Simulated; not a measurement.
# ZrBrN: the cost of one run

Program: an electronic-structure code. Level of theory: DFT PBE, scalar-relativistic, plane waves, PAW. These are calculated values, not measurements.

## Step 1: The starting structure

Symmetry: R-3m, No. 166, trigonal system. The conventional cell has a = 3.654 Å, b = 3.654 Å, c = 30.452 Å, α = 90.00°, β = 90.00°, γ = 120.00°. Zr (site symmetry 3m) is surrounded by 4 N at 2.15 to 2.16 Å and 3 Br at 2.89 Å. Around Br (site symmetry 3m) lie 3 Zr at 2.89 Å. Around N (site symmetry 3m) lie 4 Zr at 2.15 to 2.16 Å.

Coordinates:

```
Zr Br N
1.0
    -1.82706    3.16456    0.00000
    -3.65412    0.00000    0.00000
    -1.82706    1.05485   10.15081
Zr Br N
2 2 2
Direct
  0.12403 0.12403 0.62791
  0.87597 0.87597 0.37209
  0.39237 0.39237 0.82289
  0.60763 0.60763 0.17711
  0.19505 0.19505 0.41484
  0.80495 0.80495 0.58516
```

The structure comes from the Materials Project (structure only).

## Step 2: Self-consistent density

input.yaml

```yaml
crystal:
  lattice:
    - [-1.8270610019, 3.1645624837, 0.0]
    - [-3.6541220038, 0.0, 0.0]
    - [-1.8270610019, 1.0548541612, 10.1508053798]
  atoms:
    - { symbol: Zr, position: [0.12402943, 0.12402943, 0.62791171] }
    - { symbol: Zr, position: [0.87597057, 0.87597057, 0.37208829] }
    - { symbol: Br, position: [0.39237014, 0.39237014, 0.82288958] }
    - { symbol: Br, position: [0.60762986, 0.60762986, 0.17711042] }
    - { symbol: "N", position: [0.19505355, 0.19505355, 0.41483935] }
    - { symbol: "N", position: [0.80494645, 0.80494645, 0.58516065] }
basis:
  ecutwfc: 500
  fft_grid_basis: typed
kpoints:
  mp_grid: { grid: [9, 9, 8] }
hamiltonian:
  xc: pbe
  pseudopotentials: { kind: paw }
scf:
  occupations: { method: gaussian, width: 0.05 }
output:
  forces: true
  stress: true
  eigenvalues: true
  bader: true
  write_density: true
  volumetric_format: npy
  elf: true
```

Launch:

```bash
dft run input.yaml --threads 2 --pin off --max-ram 4096MiB --backend cpu --events-out ev --progress --plain --runs-dir out
```

Q: Estimate wall time and peak memory on 2 threads of Arm Neoverse N1, shared host.

About 88 s, with a peak of 0.81 GiB.
